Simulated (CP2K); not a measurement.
# CuF: relaxation of cell and atoms with PBE

The system is CuF.

```
CELL_PARAMETERS angstrom
2.47101 0.00000 0.00000
0.00000 2.47101 0.00000
0.00000 0.00000 3.41650
ATOMIC_POSITIONS crystal
Cu 0.00000 0.00000 0.00000
F 0.50000 0.50000 0.50000
```

The cell was built by a generator and needn't be a form met in nature.

```
Program                  : CP2K 2026.2
Task                     : relaxation of cell and atoms
Functional               : PBE
Potentials or basis      : POTENTIAL_UZH Cu GTH-PBE-q11, F GTH-PBE-q7; DZVP-MOLOPT-PBE-GTH basis
Density cutoff           : 10204 eV
k mesh                   : 8 × 8 × 6
Occupations              : fermi-dirac, width 0.05 eV
Spin                     : no spin polarisation
SCF solver               : diagonalisation with k points
Quickstep method         : GPW
EPS_DEFAULT              : 1.0E-9
EPS_SCF                  : 1.0E-6
MAX_SCF                  : 100
SCF_GUESS                : ATOMIC
Mesh centred on Gamma    : yes
CHOLESKY                 : OFF
EPS_EIGVAL               : 1.0E-7
MIXING METHOD            : BROYDEN_MIXING
MIXING ALPHA             : 0.4
NBUFFER                  : 8
NGRIDS                   : 5
EXTRAPOLATION            : USE_PREV_P
Basis sets               : Cu DZVP-MOLOPT-PBE-GTH-q11, F DZVP-MOLOPT-PBE-GTH-q7
Potentials               : Cu GTH-PBE-q11 of POTENTIAL_UZH, F GTH-PBE-q7 of POTENTIAL_UZH
ADDED_MOS                : [13]
Optimiser                : BFGS
Most steps               : 40
KEEP_SPACE_GROUP         : yes
Force threshold (eV/A)   : 0.03 eV/Å
PRESSURE_TOLERANCE (bar) : 300 bar
Target pressure (GPa)    : 0 GPa
REL_CUTOFF (Ry)          : 60 Ry
MIXING BETA (1/bohr)     : 1.5 1/bohr
CUTOFF of the grids      : 750 Ry
```

The relaxed volume is 11.04 Å³/atom, the relaxed cell is a = 2.806 Å, b = 2.806 Å, c = 2.803 Å, α = 90.00°, β = 90.00°, γ = 90.00° and the space group after relaxing (to 0.05 Å) is Pm-3m (No. 221). The energy gained by relaxing is 104.0 meV/atom. The ionic steps are 17. The pressure after relaxing is 0.0 GPa, the band gap on the k mesh is none (metal or under the smearing width) and the mulliken charges are Cu +0.50; F -0.50 e.

The path:
| step | energy change (eV) | largest force (eV/Å) | volume (Å³) |
| --- | --- | --- | --- |
| 1 | 0.0000 | 0.0000 | 20.86 |
| 2 | -0.0101 | 0.0000 | 20.96 |
| 3 | -0.1100 | 0.0000 | 22.58 |
| 4 | -0.1200 | 0.0000 | 23.04 |
| 5 | -0.1251 | 0.0000 | 23.32 |
| 6 | -0.1325 | 0.0000 | 23.52 |
| 7 | -0.1466 | 0.0000 | 23.65 |
| 8 | -0.1700 | 0.0000 | 23.47 |
| 9 | -0.2024 | 0.0000 | 22.74 |
| 10 | -0.2034 | 0.0000 | 22.17 |
| 11 | -0.2049 | 0.0000 | 22.24 |
| 12 | -0.2054 | 0.0000 | 22.14 |
| 13 | -0.2080 | 0.0655 | 22.06 |
| 14 | -0.2080 | 0.0000 | 22.05 |
| 15 | -0.2080 | 0.0000 | 22.07 |
| 16 | -0.2080 | 0.0000 | 22.08 |
| 17 | -0.2080 | 0.0000 | 22.08 |

Final structure:
```yaml
crystal:
  lattice:
    - [2.80649, 0.00000, 0.00000]
    - [0.00000, 2.80649, 0.00000]
    - [0.00000, 0.00000, 2.80279]
  atoms:
    - { symbol: Cu, position: [0.00000, 0.00000, 0.00000] }
    - { symbol: F, position: [0.50000, 0.50000, 0.50000] }
```

Levels at points of the mesh, in eV from the Fermi level:
| k point | band 5 | band 6 | band 7 | band 8 | band 9 | band 10 | band 11 | band 12 | band 13 | band 14 |
| --- | --- | --- | --- | --- | --- | --- | --- | --- | --- | --- |
| (0.00, 0.00, 0.00) | -2.17 | -1.77 | -1.76 | -0.41 | -0.41 | -0.41 | 16.03 | 16.03 | 16.07 | 22.44 |
| (0.00, 0.00, 0.50) | -1.55 | -0.45 | -0.36 | -0.26 | -0.26 | 3.83 | 4.31 | 16.15 | 16.15 | 21.49 |
| (0.00, 0.50, 0.00) | -1.56 | -0.45 | -0.37 | -0.26 | -0.26 | 3.83 | 4.30 | 16.13 | 16.18 | 21.51 |
| (0.00, 0.50, 0.50) | -1.62 | -1.25 | -0.77 | -0.77 | -0.04 | 4.97 | 7.97 | 7.99 | 18.30 | 20.74 |
| (0.50, 0.00, 0.00) | -1.56 | -0.45 | -0.37 | -0.26 | -0.26 | 3.83 | 4.30 | 16.13 | 16.18 | 21.51 |
| (0.50, 0.00, 0.50) | -1.62 | -1.25 | -0.77 | -0.77 | -0.04 | 4.97 | 7.97 | 7.99 | 18.30 | 20.74 |
| (0.50, 0.50, 0.00) | -1.64 | -1.24 | -0.77 | -0.77 | -0.04 | 4.94 | 7.98 | 7.98 | 18.31 | 20.77 |
| (0.50, 0.50, 0.50) | -0.15 | -0.15 | -0.15 | -0.02 | -0.01 | 6.59 | 6.60 | 6.60 | 17.52 | 18.41 |

Run time: 12 min on 1 thread of Intel(R) Xeon(R) Platinum 8375C CPU @ 2.90GHz (Ice Lake), on a shared host, peak memory 0.38 GiB.

Caveat: Mulliken charges move with the basis; the basis of atomic orbitals isn't converged, which shifts pressures, moduli and gaps; the run has no spin polarisation; semilocal functionals often make such compounds metallic where correlation or magnetic order opens a gap, which also shifts bond lengths. With open d or f shells a metallic result of PBE can be an artefact of self-interaction; +U or a hybrid may open a gap.
